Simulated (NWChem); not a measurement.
**One shape, several levels: CH6AlNO (SMILES [CH3][Al]([NH2])[OH])**

We compute a comparison of 5 runs (HF/STO-3G, HF/3-21G, B3LYP/6-31G*, CAM-B3LYP/6-31G*) of CH6AlNO. 

Program for the calculation: NWChem 7.3.0.

### Step 1. The structure to begin with

CH6AlNO has 10 atoms, charge 0, and is taken as a singlet. SMILES: `[CH3][Al]([NH2])[OH]`. The shape is that of a PBE0-D4/def2-TZVP optimisation. This is one conformer, not always the lowest.

Bond lengths: C1–Al2 1.941 Å, Al2–N3 1.771 Å, Al2–O4 1.701 Å, C1–H5 1.094 Å, C1–H6 1.094 Å, C1–H7 1.093 Å, N3–H8 1.007 Å, N3–H9 1.006 Å, O4–H10 0.955 Å. Some angles: C1–Al2–N3 121.8°, C1–Al2–O4 118.1°, N3–Al2–O4 120.1°, Al2–C1–H5 111.0°, Al2–C1–H6 110.9°, Al2–C1–H7 112.4°, Al2–N3–H8 123.8°, Al2–N3–H9 126.3°, Al2–O4–H10 124.7°, H5–C1–H6 106.7°.

### Step 2. Energy and forces at HF/STO-3G (run 1)

File ch6alno.nw:

```
start ch6alno
memory stack 880 mb heap 220 mb global 1100 mb
geometry units bohr noautosym nocenter noautoz
C  -2.37406293  2.00197586 -0.15098912
Al  0.68049038 -0.02229877 -0.29082885
N   0.94013875 -2.93550056  1.33565842
O   3.14790578  1.07997848 -2.03032175
H  -3.07609619  2.41299129 -2.05091976
H  -2.01199140  3.82404979  0.75570148
H  -3.88905636  1.06882910  0.89705299
H  -0.45315632 -3.68647772  2.39201533
H   2.45910061 -4.07991870  1.35965795
H   4.73357497  0.23942830 -2.21116854
end
basis spherical bse
C library STO-3G
Al library STO-3G
N library STO-3G
O library STO-3G
H library STO-3G
end
scf
singlet
rhf
thresh 1e-08
maxiter 80
noprint "final vectors analysis"
end
task scf gradient
```

The run is started by

```bash
$ nwchem ch6alno.nw > ch6alno.out
```

The log of the run:

```text
[...]
  functions       =    30
[...]
  wavefunction    = RHF
[...]
         Total SCF energy =   -407.577204609228
      One-electron energy =   -881.793058544966
      Two-electron energy =    316.409774975149
 Nuclear repulsion energy =    157.806078960589
        Time for solution =      1.1s
[...]
                         RHF ENERGY GRADIENTS
    atom               coordinates                        gradient
                 x          y          z           x          y          z
   1 C      -2.374063   2.001976  -0.150989   -0.015602   0.007742   0.001854
   2 Al      0.680490  -0.022299  -0.290829   -0.015379   0.011107  -0.000190
   3 N       0.940139  -2.935501   1.335658    0.004632  -0.041243   0.022658
   4 O       3.147906   1.079978  -2.030322    0.055600  -0.021612  -0.011139
   5 H      -3.076096   2.412991  -2.050920   -0.001619   0.002032  -0.009165
   6 H      -2.011991   3.824050   0.755701    0.002934   0.008357   0.003508
   7 H      -3.889056   1.068829   0.897053   -0.006116  -0.004869   0.004976
   8 H      -0.453156  -3.686478   2.392015    0.005786   0.004929  -0.005491
   9 H       2.459101  -4.079919   1.359658   -0.007649   0.006176  -0.000340
  10 H       4.733575   0.239428  -2.211169   -0.022587   0.027380  -0.006671
[...]
```

Run time: 2 s. Hardware: 1 thread of AMD EPYC 9R45 (Zen 5), shared host; peak memory 0.099 GiB.

### Step 3. Energy and gradient at HF/3-21G (run 2)

File a.xyz:

```xyz
10

C     -1.256300     1.059400    -0.079900
Al     0.360100    -0.011800    -0.153900
N      0.497500    -1.553400     0.706800
O      1.665800     0.571500    -1.074400
H     -1.627800     1.276900    -1.085300
H     -1.064700     2.023600     0.399900
H     -2.058000     0.565600     0.474700
H     -0.239800    -1.950800     1.265800
H      1.301300    -2.159000     0.719500
H      2.504900     0.126700    -1.170100
```

File run.py:

```python
from ase.io import read
from ase.calculators.nwchem import NWChem

mol = read('a.xyz')

calc = NWChem(
    label='a',
    theory='scf',
    memory='2200 mb',
    basis='3-21G',
    basispar='spherical bse',
    scf={'nopen': '0', 'rhf': None, 'thresh': '1e-08', 'maxiter': '80'},
)
mol.calc = calc

forces = mol.get_forces()
print("Total energy (eV):", round(mol.get_potential_energy(), 6))
print("forces (eV/A):")
for s, f in zip(mol.symbols, forces):
    print(f"{s:2s} {f[0]:10.5f} {f[1]:10.5f} {f[2]:10.5f}")
print("dipole (e A):", mol.get_dipole_moment().round(4))
```

The run is started by

```bash
$ export ASE_NWCHEM_COMMAND="nwchem PREFIX.nwi > PREFIX.nwo"
$ python run.py
```

The log of the run:

```text
Total energy (eV): -11168.590266
forces (eV/A):
C    -0.64221    0.39364    0.04931
Al   -0.00992    0.05734   -0.03492
N     0.14506   -0.32015    0.13010
O    -0.04443   -0.41590    0.27069
H     0.04973   -0.03857    0.19479
H    -0.05389   -0.16861   -0.08510
H     0.11210    0.13591   -0.11539
H     0.11056    0.08253   -0.09858
H    -0.12994    0.07688    0.00915
H     0.46295    0.19695   -0.32015
dipole (e A): [ 0.1235 -0.4499  0.2179]
```

The calculator wrote a.nwi:

```
title "a"

permanent_dir a

scratch_dir a

start a

geometry units angstrom nocenter noautosym noautoz
  C  -1.2563000000000000e+00 1.0593999999999999e+00 -7.9899999999999999e-02
  Al 3.6009999999999998e-01 -1.1800000000000000e-02 -1.5390000000000001e-01
  N  4.9750000000000000e-01 -1.5533999999999999e+00 7.0679999999999998e-01
  O  1.6657999999999999e+00 5.7150000000000001e-01 -1.0744000000000000e+00
  H  -1.6277999999999999e+00 1.2768999999999999e+00 -1.0852999999999999e+00
  H  -1.0647000000000000e+00 2.0236000000000001e+00 3.9989999999999998e-01
  H  -2.0579999999999998e+00 5.6559999999999999e-01 4.7470000000000001e-01
  H  -2.3980000000000001e-01 -1.9508000000000001e+00 1.2658000000000000e+00
  H  1.3012999999999999e+00 -2.1589999999999998e+00 7.1950000000000003e-01
  H  2.5049000000000001e+00 1.2670000000000001e-01 -1.1700999999999999e+00
end

memory 2200 mb

basis spherical bse noprint
   * library 3-21G
end

scf
  nopen 0
  rhf
  thresh 1e-08
  maxiter 80
end

task scf gradient
```

a.nwo:

```text
Northwest Computational Chemistry Package (NWChem) 7.3.0
             --------------------------------------------------------

           Job information
           ---------------

    nwchem branch   = 7.3.0
    use scalapack   = T
    input           = a.nwi
    prefix          = a.
    data base       = a/a.db
    status          = startup
    nproc           =        1

           Memory information
           ------------------

[... 5 lines left out ...]
    hardfail = no
[... 129 lines left out ...]
 Total energy =    -410.866027
[... 8 lines left out ...]
         Quadratically convergent ROHF
[... 14 lines left out ...]
       Final RHF  results
[... 4 lines left out ...]
      Two-electron energy =    313.888528649731
[... 39 lines left out ...]
                       ROHF Final Molecular Orbital Analysis
[... 249 lines left out ...]
                 ----------------------------------------
                 |  Time  |  1-e(secs)   |  2-e(secs)   |
                 ----------------------------------------
                 |  CPU   |       0.00   |       0.48   |
                 ----------------------------------------
                 |  WALL  |       0.00   |       0.48   |
                 ----------------------------------------

 Task  times  cpu:        1.8s     wall:        1.8s
 Total times  cpu:        1.8s     wall:        1.8s
```

Wall time 2.6 s (1 thread of AMD EPYC 9R45 (Zen 5), shared host); peak memory 0.099 GiB.

Run 3 isn't shown in full; the table further down has it.

### Step 4. Energy and forces at CAM-B3LYP/6-31G(d) (spherical functions) (run 4)

File ch6alno.nw:

```
start ch6alno
title "CH6AlNO"
memory stack 880 mb heap 220 mb global 1100 mb

geometry noautosym nocenter noautoz
 C       -1.256300       1.059400      -0.079900
 Al       0.360100      -0.011800      -0.153900
 N        0.497500      -1.553400       0.706800
 O        1.665800       0.571500      -1.074400
 H       -1.627800       1.276900      -1.085300
 H       -1.064700       2.023600       0.399900
 H       -2.058000       0.565600       0.474700
 H       -0.239800      -1.950800       1.265800
 H        1.301300      -2.159000       0.719500
 H        2.504900       0.126700      -1.170100
end

basis spherical bse
 * library 6-31G*
end

dft
 xc xcamb88 1.00 lyp 0.81 vwn_5 0.19 hfexch 1.00
 cam 0.33 cam_alpha 0.19 cam_beta 0.46
 mult 1
 grid xfine
 convergence energy 1e-08
 direct
 maxiter 100
 mulliken
 noprint "final vectors analysis"
end

task dft gradient
```

The run is started by

```bash
$ nwchem ch6alno.nw > ch6alno.out
```

The log of the run:

```text
[...]
          Wavefunction type:  closed shell.
          No. of atoms     :    10
          No. of electrons :    40
[...]
          Charge           :     0
          Spin multiplicity:     1
[...]
          AO basis - number of functions:    72
[...]
              XC Information
              --------------
                     Hartree-Fock (Exact) Exchange  1.000
                   CAM-Becke88 Exchange Functional  1.000
                      VWN V Correlation Functional  0.190 local
              Lee-Yang-Parr Correlation Functional  0.810
[...]
 d= 0,ls=0.0,diis     1   -414.0231906246 -5.72D+02  1.32D-02  8.59D-01     3.1
[...]
 d= 0,ls=0.0,diis    10   -414.1164466257 -1.96D-09  7.89D-07  3.35D-09    29.4
         Total DFT energy =     -414.116446625741
      One electron energy =     -885.112450681341
           Coulomb energy =      355.103021054070
    Exchange-Corr. energy =      -41.913107304201
 Nuclear repulsion energy =      157.806090305730
[...]
      Total Density - Mulliken Population Analysis
     ---------------------------------------------
    Atom       Charge   Shell Charges
 -----------   ------   -------------------------------------------------------
    1 C    6     6.71   2.00  0.65  2.13  0.67  1.24  0.02
    2 Al  13    12.18   2.00  2.00  5.96  0.64  1.03  0.07  0.20  0.27
    3 N    7     7.90   2.00  0.76  2.54  0.82  1.77  0.01
    4 O    8     8.77   2.00  0.88  2.95  0.95  1.98  0.01
    5 H    1     0.83   0.51  0.32
    6 H    1     0.83   0.51  0.32
    7 H    1     0.84   0.51  0.33
    8 H    1     0.68   0.50  0.18
    9 H    1     0.68   0.50  0.18
   10 H    1     0.59   0.47  0.11
[...]
  wavefunction    = closed shell
[...]
```

Run time: 39 s. Hardware: 1 thread of AMD EPYC 9R45 (Zen 5), shared host; peak memory 0.15 GiB.

### Step 5. Energy and forces at B3LYP/6-31G(d) (Cartesian functions) (run 5)

File run.py:

```python
from ase import Atoms
from ase.calculators.nwchem import NWChem

atoms = Atoms(['C', 'Al', 'N', 'O', 'H', 'H', 'H', 'H', 'H', 'H'], positions=[
    [-1.256300, 1.059400, -0.079900],
    [0.360100, -0.011800, -0.153900],
    [0.497500, -1.553400, 0.706800],
    [1.665800, 0.571500, -1.074400],
    [-1.627800, 1.276900, -1.085300],
    [-1.064700, 2.023600, 0.399900],
    [-2.058000, 0.565600, 0.474700],
    [-0.239800, -1.950800, 1.265800],
    [1.301300, -2.159000, 0.719500],
    [2.504900, 0.126700, -1.170100],
])

calc = NWChem(
    label='a',
    theory='dft',
    memory='2200 mb',
    basis='6-31G*',
    dft={'xc': 'b3lyp', 'mult': '1', 'grid': 'xfine', 'convergence': 'energy 1e-08', 'iterations': '100', 'mulliken': None},
)
atoms.calc = calc

forces = atoms.get_forces()
print("Total energy (eV):", round(atoms.get_potential_energy(), 6))
print("forces (eV/A):")
for s, f in zip(atoms.symbols, forces):
    print(f"{s:2s} {f[0]:10.5f} {f[1]:10.5f} {f[2]:10.5f}")
print("dipole (e A):", atoms.get_dipole_moment().round(4))
```

The run is started by

```bash
$ export ASE_NWCHEM_COMMAND="nwchem PREFIX.nwi > PREFIX.nwo"
$ python run.py
```

The log of the run:

```text
Total energy (eV): -11271.416603
forces (eV/A):
C    -0.04319    0.04484   -0.00689
Al   -0.19628    0.03240    0.06983
N     0.01738   -0.06181    0.02838
O    -0.03558    0.40433   -0.22806
H    -0.05533    0.01985   -0.08845
H     0.00345    0.09498    0.05137
H    -0.10259   -0.02741    0.04983
H    -0.19792   -0.10701    0.14984
H     0.21525   -0.17818    0.01234
H     0.39487   -0.22199   -0.03821
dipole (e A): [ 0.0968 -0.3752  0.1846]
```

The calculator wrote a.nwi:

```
title "a"

permanent_dir a

scratch_dir a

start a

geometry units angstrom nocenter noautosym noautoz
  C  -1.2563000000000000e+00 1.0593999999999999e+00 -7.9899999999999999e-02
  Al 3.6009999999999998e-01 -1.1800000000000000e-02 -1.5390000000000001e-01
  N  4.9750000000000000e-01 -1.5533999999999999e+00 7.0679999999999998e-01
  O  1.6657999999999999e+00 5.7150000000000001e-01 -1.0744000000000000e+00
  H  -1.6277999999999999e+00 1.2768999999999999e+00 -1.0852999999999999e+00
  H  -1.0647000000000000e+00 2.0236000000000001e+00 3.9989999999999998e-01
  H  -2.0579999999999998e+00 5.6559999999999999e-01 4.7470000000000001e-01
  H  -2.3980000000000001e-01 -1.9508000000000001e+00 1.2658000000000000e+00
  H  1.3012999999999999e+00 -2.1589999999999998e+00 7.1950000000000003e-01
  H  2.5049000000000001e+00 1.2670000000000001e-01 -1.1700999999999999e+00
end

memory 2200 mb

basis noprint
   * library 6-31G*
end

dft
  xc b3lyp
  mult 1
  grid xfine
  convergence energy 1e-08
  iterations 100
  mulliken
end

task dft gradient
```

a.nwo:

```text
Northwest Computational Chemistry Package (NWChem) 7.3.0
             --------------------------------------------------------

           Job information
           ---------------

    nwchem branch   = 7.3.0
    use scalapack   = T
    input           = a.nwi
    prefix          = a.
    data base       = a/a.db
    status          = startup
    nproc           =        1

           Memory information
           ------------------

[... 5 lines left out ...]
    hardfail = no
[... 109 lines left out ...]
  convergence criterion.
[... 44 lines left out ...]
          Spatial weights used:  Erf1
[... 32 lines left out ...]
 1-e energy   =    -879.677221
[... 52 lines left out ...]
           Coulomb energy =      355.040457874345
[... 602 lines left out ...]
          Convergence on density requested:  1.00D-05
[... 30 lines left out ...]
          total energy or number of iterations.
[... 36 lines left out ...]
                 ----------------------------------------
                 |  Time  |  1-e(secs)   |  2-e(secs)   |
                 ----------------------------------------
                 |  CPU   |       0.00   |       2.91   |
                 ----------------------------------------
                 |  WALL  |       0.00   |       2.91   |
                 ----------------------------------------

 Task  times  cpu:       23.3s     wall:       23.3s
 Total times  cpu:       23.3s     wall:       23.3s
```

Run time: 24 s. Hardware: 1 thread of AMD EPYC 9R45 (Zen 5), shared host; peak memory 0.15 GiB.

### Step 6. The series

```csv
run,level,iteration cap,module,energy (Eh),dipole moment (D),largest force (eV/Å),wall time
1,HF/STO-3G,80,scf,-407.577205,1.50,3.120,2 s
2,HF/3-21G,80,scf,-410.438125,2.47,0.755,2.6 s
3,B3LYP/6-31G* (spherical functions),100,dft,-414.211821,–,0.478,24 s
4,CAM-B3LYP/6-31G* (spherical functions),100,dft,-414.116447,2.08,0.363,39 s
5,B3LYP/6-31G* (Cartesian functions),100,dft,-414.216923,2.06,0.466,24 s
```

### Step 7. Results

| quantity | value |
| --- | --- |
| run 5: total energy | -414.21692 Eh |
| run 5: dipole moment | 2.06 D |
| run 5: HOMO energy | -6.62 eV |
| run 5: LUMO energy | 0.28 eV |
| run 5: HOMO–LUMO gap | 6.90 eV |
| run 5: largest force on an atom | 0.466 eV/Å |

**Reading.** Over runs 1, 2, 4, 5 the dipole moment (its size) runs from 1.50 D (HF/STO-3G) to 2.47 D (HF/3-21G). Totals of different functionals can't be ranked against each other. In run 1 the basis is minimal, so the values are rough. All runs together took 92 s, the longest 39 s.
